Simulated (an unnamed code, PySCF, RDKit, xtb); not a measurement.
# Solving GeHBrO, step by step, part 2 of 2

Given the formula GeHBrO and nothing else, which arrangement of the atoms is the most stable in the gas at 200 K, and what are its properties?

xtb, the unnamed code and PySCF; isolated molecules. The steps go on from the part before.

## (13) Frequencies after a tight-binding relaxation (GFN2-xTB)

start.xyz

```xyz
4
c771
Br     0.523883     0.968354    -1.609042
Ge     0.873582    -0.524396     0.216303
O     -0.823094    -0.913956     0.571781
H     -1.477409    -0.478532     0.001988
```

Run with:

```sh
$ xtb start.xyz --gfn 2 --ohess tight
```

Output (excerpt; [...] marks lines left out):

```text
* xtb version 6.7.1
[...]
          :  # basis functions                  25          :
[...]
          :  # electrons                        18          :
[...]
          :  Hamiltonian                  GFN2-xTB          :
[...]
          :  net charge                          0          :
          :  unpaired electrons                  0          :
[...]
   *** convergence criteria satisfied after 17 iterations ***
[...]
   *** GEOMETRY OPTIMIZATION CONVERGED AFTER 10 ITERATIONS ***
[...]
   *** convergence criteria satisfied after 3 iterations ***
[...]
         ::                     SUMMARY                     ::
         :::::::::::::::::::::::::::::::::::::::::::::::::::::
         :: total energy             -10.713749837729 Eh    ::
         :: gradient norm              0.000376898430 Eh/a0 ::
         :: HOMO-LUMO gap              3.957566932038 eV    ::
         ::.................................................::
         :: SCC energy               -10.737335515686 Eh    ::
         :: -> isotropic ES            0.009201761917 Eh    ::
         :: -> anisotropic ES         -0.000600743229 Eh    ::
         :: -> anisotropic XC         -0.015012423010 Eh    ::
         :: -> dispersion             -0.002182319535 Eh    ::
         :: repulsion energy           0.023585677957 Eh    ::
         :: add. restraining           0.000000000000 Eh    ::
         :: total charge               0.000000000000 e     ::
         :::::::::::::::::::::::::::::::::::::::::::::::::::::
[...]
         9        2.0000           -0.4102496             -11.1635 (HOMO)
        10                         -0.2648119              -7.2059 (LUMO)
[...]
     #   Z          covCN         q      C6AA      α(0)
     1  35          0.833    -0.256   191.958    22.338
     2  32          1.614     0.430   246.309    32.846
     3   8          1.587    -0.495    22.826     6.447
     4   1          0.806     0.322     0.659     1.275
[...]
molecular dipole:
                 x           y           z       tot (Debye)
 q only:        0.135      -0.461       0.565
   full:        0.219      -1.360       1.657       5.477
molecular quadrupole (traceless):
[...]
          | TOTAL ENERGY              -10.713749837729 Eh   |
          | TOTAL ENTHALPY            -10.695654357382 Eh   |
          | TOTAL FREE ENERGY         -10.730845732759 Eh   |
          | GRADIENT NORM               0.000376870906 Eh/α |
[...]
```

## (14) Electronic excitations (TD-PBE0/def2-SVPD)

An in-house driver calls PySCF's response routines at TD-PBE0/def2-SVPD; it has no typed input.

Output:

```text
coarse grid: 22400 points
cycle   1  E = -4725.6740723904  dE = -1.527e+00  |g| = 7.918e-01  |ddm| = 2.246e+00
cycle   2  E = -4725.0795760414  dE =  5.945e-01  |g| = 1.820e+00  |ddm| = 2.157e+00
cycle   3  E = -4725.7882673800  dE = -7.087e-01  |g| = 1.981e-01  |ddm| = 1.550e+00
cycle   4  E = -4725.7967470045  dE = -8.480e-03  |g| = 1.036e-01  |ddm| = 3.698e-01
cycle   5  E = -4725.7990227446  dE = -2.276e-03  |g| = 1.645e-02  |ddm| = 1.283e-01
cycle   6  E = -4725.7990720371  dE = -4.929e-05  |g| = 3.162e-03  |ddm| = 1.630e-02
cycle   7  E = -4725.7990747870  dE = -2.750e-06  |g| = 8.356e-04  |ddm| = 4.705e-03
final grid: 42696 points
cycle   8  E = -4725.7991169680  dE =  7.261e-09  |g| = 9.923e-04  |ddm| = 2.273e-03
cycle   9  E = -4725.7991167627  dE =  2.052e-07  |g| = 1.369e-03  |ddm| = 2.741e-03
cycle  10  E = -4725.7991172231  dE = -4.604e-07  |g| = 2.339e-04  |ddm| = 1.550e-03
cycle  11  E = -4725.7991172319  dE = -8.783e-09  |g| = 4.668e-05  |ddm| = 2.063e-04
cycle  12  E = -4725.7991172323  dE = -4.266e-10  |g| = 8.088e-06  |ddm| = 4.939e-05
converged SCF energy = -4725.7991172323

Static polarisability (au): isotropic 59.455, principal 45.795 54.835 77.735

Singlet excitations
state   eV       nm        f      main configurations
  1   4.2326    292.9   0.01729   H->L 0.94
  2   4.7200    262.7   0.01328   H-1->L 0.94
  3   5.0115    247.4   0.01944   H-2->L 0.94
  4   6.1824    200.5   0.01071   H-4->L 0.97
  5   6.3700    194.6   0.08583   H->L+1 0.55, H-1->L+1 0.30
  6   6.6144    187.4   0.00164   H-3->L 0.65, H->L+2 0.18, H-1->L+1 0.11
  7   6.6254    187.1   0.00903   H-2->L+1 0.98
  8   6.9725    177.8   0.33811   H-1->L+1 0.52, H->L+1 0.26, H-1->L+2 0.13

Triplet excitations (Tamm-Dancoff, eV): 3.0995 4.3616 4.4293
```

The roots found:

| excited state | energy (eV) | strength |
| --- | --- | --- |
| 1 | 4.233 | 0.0173 |
| 2 | 4.720 | 0.0133 |
| 3 | 5.011 | 0.0194 |
| 4 | 6.182 | 0.0107 |
| 5 | 6.370 | 0.0858 |
| 6 | 6.614 | 0.0016 |
| 7 | 6.625 | 0.0090 |
| 8 | 6.973 | 0.3381 |

## (15) NMR shieldings (GIAO PBE0/pcSseg-1)

An in-house driver calls PySCF's response routines at GIAO PBE0/pcSseg-1; it has no typed input.

Output:

```text
coarse grid: 22400 points
cycle   1  E = -4725.7534355924  dE = -1.715e+00  |g| = 1.293e+00  |ddm| = 2.054e+00
cycle   2  E = -4725.0026298423  dE =  7.508e-01  |g| = 2.164e+00  |ddm| = 1.865e+00
cycle   3  E = -4725.8564457974  dE = -8.538e-01  |g| = 5.435e-01  |ddm| = 1.578e+00
cycle   4  E = -4725.9135601571  dE = -5.711e-02  |g| = 1.440e-01  |ddm| = 4.197e-01
cycle   5  E = -4725.9161113402  dE = -2.551e-03  |g| = 5.686e-02  |ddm| = 1.709e-01
cycle   6  E = -4725.9165491480  dE = -4.378e-04  |g| = 1.068e-02  |ddm| = 5.317e-02
cycle   7  E = -4725.9165673471  dE = -1.820e-05  |g| = 2.669e-03  |ddm| = 1.282e-02
cycle   8  E = -4725.9165688814  dE = -1.534e-06  |g| = 5.215e-04  |ddm| = 3.618e-03
final grid: 42696 points
cycle   9  E = -4725.9166239699  dE =  8.220e-09  |g| = 7.441e-04  |ddm| = 1.785e-03
cycle  10  E = -4725.9166238439  dE =  1.260e-07  |g| = 1.125e-03  |ddm| = 2.184e-03
cycle  11  E = -4725.9166241130  dE = -2.691e-07  |g| = 8.747e-05  |ddm| = 1.176e-03
cycle  12  E = -4725.9166241146  dE = -1.676e-09  |g| = 3.474e-05  |ddm| = 8.561e-05
cycle  13  E = -4725.9166241149  dE = -2.310e-10  |g| = 4.851e-06  |ddm| = 2.651e-05
converged SCF energy = -4725.9166241149

GIAO shielding tensors (ppm)
atom      isotropic    diamagn.    paramagn.     s11        s22        s33       span
  0 Br    1727.131    3125.141   -1398.011    601.948   1907.567   2671.877   2069.929
  1 Ge     923.416    2752.781   -1829.365    314.126   1168.584   1287.538    973.411
  2 O       38.399     395.423    -357.024   -251.431    164.624    202.004    453.435
  3 H       23.840      31.666      -7.827     18.216     20.520     32.783     14.567
```

Isotropic shieldings, averaged over atoms that the bond graph makes equivalent (absolute, not shifts; non-relativistic, which misses 10 ppm and more beside bromine and heavier atoms):

```csv
atoms,shielding (ppm)
Br1,1727.1
Ge2,923.4
O3,38.4
H4,23.84
```

## (16) The cation at the same geometry (PBE0/def2-TZVPD)

input.yaml

```yaml
crystal:
  periodic: [false, false, false]
  atoms:
    - {symbol: Br, position_ang: [0.523883, 0.968354, -1.609042]}
    - {symbol: Ge, position_ang: [0.873582, -0.524396, 0.216303]}
    - {symbol: O, position_ang: [-0.823094, -0.913956, 0.571781]}
    - {symbol: H, position_ang: [-1.477409, -0.478532, 0.001988]}
basis:
  gaussian:
    orbitals: def2-TZVPD
total_charge: 1
magnetization:
  spin_polarized: true
  initial_magnetization: 1
hamiltonian:
  xc: pbe0
```

Run with:

```sh
$ dft run input.yaml --threads 1 --pin off --max-ram 2610MiB --events-out events.jsonl --progress --plain --runs-dir runs
```

Output:

```text
Warning: RAYON_NUM_THREADS=1 ignored (pool sized by the plan → 1); use --threads N
[... 2 set-up lines as earlier in the session ...]
  parameter a = 0.25
  parameter kappa = 0.804
  parameter beta = 0.06672455060314922
  exchange = (1 - a)*pbe_x(kappa = kappa, mu = beta*pi^2/3) + a*exact_x
  correlation = pbe_c(beta = beta)
1133 factors; their error is unknown
mean field evaluation 1: about -128588.1450 eV, gradient 6.4e1 eV
mean field evaluation 2: about -128443.5204 eV, gradient 1.5e2 eV
mean field evaluation 4: about -128600.6585 eV, gradient 2.1e1 eV
mean field evaluation 8: about -128602.7814 eV, gradient 2.9e-1 eV
mean field evaluation 16: about -128603.3431 eV, gradient 3.8e-3 eV
mean field evaluation 32: about -128603.2033 eV, gradient 1.1e0 eV
mean field -128603.34312420 eV, -4726.0856893375 hartree, gradient 2.1e-5 eV, S^2 0.761454; 4 other end points of the search recorded, 0 dependent functions left out
reference -128603.34315439 eV, -4726.0856904471 hartree; 38, 37 occupied and 122, 123 virtual orbitals, 1133 factors
Total energy: -128603.34315439 eV, -4726.0856904471 hartree
```

It took 25 s on 1 thread of Arm Neoverse V1, shared host; peak memory 0.52 GiB.

Difference from the parent: 10.11 eV.

## (17) The anion at the same geometry (PBE0/def2-TZVPD)

Changes to input.yaml since step 16:

```diff
@@ -8,9 +8,6 @@
 basis:
-  gaussian:
-    orbitals: def2-TZVPD
-total_charge: 1
-magnetization:
-  spin_polarized: true
-  initial_magnetization: 1
-hamiltonian:
-  xc: pbe0
+  gaussian: {orbitals: def2-TZVPD}
+total_charge: -1
+scf: {lower_state_search: "off"}
+hamiltonian: {xc: {name: PBE0}}
+magnetization: {spin_polarized: true, initial_magnetization: 1}
```

Run with:

```sh
$ dft run input.yaml --threads 1 --pin off --max-ram 2610MiB --events-out events.jsonl --progress --plain --runs-dir runs
```

Output (excerpt; [...] marks lines left out):

```text
Warning: RAYON_NUM_THREADS=1 ignored (pool sized by the plan → 1); use --threads N
[... 2 set-up lines as earlier in the session ...]
[...]
1133 factors; their error is unknown
[...]
mean field -128614.14236467 eV, -4726.4825541047 hartree, gradient 3.9e-6 eV, S^2 0.755572; 0 other end points of the search recorded, 0 dependent functions left out
reference -128614.14239995 eV, -4726.4825554014 hartree; 39, 38 occupied and 121, 122 virtual orbitals, 1133 factors
Total energy: -128614.14239995 eV, -4726.4825554014 hartree
Checks for a lower state left out: stability, starts, cluster_reference, orbital_swaps, neighbouring_geometries, increment
```

Run time: 8.1 s. Hardware: 1 thread of Arm Neoverse V1, shared host.

Parent less the species with the added electron: 0.69 eV.

## (18) The triplet at the same geometry (PBE0/def2-TZVPD)

Changes to input.yaml since step 17:

```diff
@@ -9,5 +9,3 @@
   gaussian: {orbitals: def2-TZVPD}
-total_charge: -1
-scf: {lower_state_search: "off"}
-hamiltonian: {xc: {name: PBE0}}
-magnetization: {spin_polarized: true, initial_magnetization: 1}
+magnetization: {spin_polarized: true, initial_magnetization: 2}
+hamiltonian: {xc: pbe0}
```

Run with:

```sh
$ dft run input.yaml --threads 1 --pin off --max-ram 2610MiB --events-out events.jsonl --progress --plain --runs-dir runs
```

Output (excerpt; [...] marks lines left out):

```text
Warning: RAYON_NUM_THREADS=1 ignored (pool sized by the plan → 1); use --threads N
[... 7 set-up lines as earlier in the session ...]
1133 factors; their error is unknown
mean field evaluation 1: about -128604.2772 eV, gradient 4.1e1 eV
mean field evaluation 2: about -128559.4511 eV, gradient 1.0e2 eV
mean field evaluation 4: about -128609.6612 eV, gradient 5.4e0 eV
mean field evaluation 8: about -128609.7772 eV, gradient 1.6e-1 eV
mean field evaluation 16: about -128610.3315 eV, gradient 2.2e-3 eV
mean field -128610.33150111 eV, -4726.3425074522 hartree, gradient 7.5e-5 eV, S^2 2.005130; 2 other end points of the search recorded, 0 dependent functions left out
reference -128610.33153853 eV, -4726.3425088272 hartree; 39, 37 occupied and 121, 123 virtual orbitals, 1133 factors
Total energy: -128610.33153853 eV, -4726.3425088272 hartree
```

It took 16 s on 1 thread of Arm Neoverse V1, shared host; peak memory 0.52 GiB.

It lies 3.12 eV above the singlet.

## (19) Stability of the closed-shell solution (PBE0/def2-SVP)

run.py

```python
from pyscf import gto, dft

system = gto.M(
    atom='Br 0.523883 0.968354 -1.609042; Ge 0.873582 -0.524396 0.216303; O -0.823094 -0.913956 0.571781; H -1.477409 -0.478532 0.001988',
    basis='def2-svp',
    max_memory=1860,
    verbose=3,
    spin=0,
)

myscf = dft.RKS(system, xc='pbe0')
myscf = myscf.density_fit(auxbasis='def2-universal-jkfit')
myscf.grids.level = 3
myscf.max_cycle = 100
myscf.kernel()
if not myscf.converged:
    myscf = myscf.newton().run(myscf.mo_coeff, myscf.mo_occ)

e_final = myscf.e_tot
print('E(%s) = %.9f' % ('PBE0', e_final))
mo_i, mo_e, stable_i, stable_e = myscf.stability(internal=True, external=True, return_status=True)
print('stable: internal', stable_i, 'external', stable_e)
```

Run with:

```sh
$ OMP_NUM_THREADS=1 python run.py
```

Output:

```text
converged SCF energy = -4725.78354233519
E(PBE0) = -4725.783542335
<class 'pyscf.df.df_jk.DFRKS'> wavefunction is stable in the internal stability analysis
<class 'pyscf.df.df_jk.DFRKS'> wavefunction is stable in the real -> complex stability analysis
<class 'pyscf.df.df_jk.DFRKS'> wavefunction is stable in the RHF/RKS -> UHF/UKS stability analysis
stable: internal True external True
```

## (20) Outcome

This closing draws on all 2 parts.

```
                                                     quantity                                                                   value
                                       lowest structure found                                               [OH][Ge][Br], singlet, Cs
                                                next finalist                         [OH][Ge][Br], singlet, 2.5 kcal/mol higher in G
                    share at equilibrium, among the finalists                                                                  99.8 %
                                                       funnel  16 starts, 8 minima at GFN2-xTB, 7 screening runs, 3 relaxed, 3 ranked
harmonic wavenumbers, lowest and highest (r2SCAN-D4/def2-SVP)                                                       185 and 3788 cm⁻¹
                          rotational constants, same geometry                                           0.4049, 0.06549, 0.05637 cm⁻¹
                              dipole moment (PBE0/def2-TZVPD)                                                                  0.91 D
                                HOMO energy (PBE0/def2-TZVPD)                                                                -7.96 eV
                                LUMO energy (PBE0/def2-TZVPD)                                                                -2.54 eV
                              HOMO–LUMO gap (PBE0/def2-TZVPD)                                                                 5.41 eV
                        lowest excitation (TD-PBE0/def2-SVPD)                                                     4.23 eV (f = 0.017)
                 strongest of the states computed, same level                                                     6.97 eV (f = 0.338)
          lowest triplet excitation, same level, Tamm-Dancoff                                                                 3.10 eV
                                   vertical ionisation energy                                                                10.11 eV
                                   vertical electron affinity                                                                 0.69 eV
                                vertical triplet less singlet                                                                +3.12 eV
```

**Reading.** The lowest structure found is `[OH][Ge][Br]`. The next finalist is drawn with the same bonds. GFN2-xTB, HF/STO-3G, r2SCAN-D4/def2-SVP, r2SCAN-D4/def2-SVP, relaxed, HF/def2-TZVPP and MP2/def2-TZVPP already put its bonding pattern lowest among the structures in one piece. Lowest found is not proven lowest: the search is finite, and each finalist counts with one conformer.
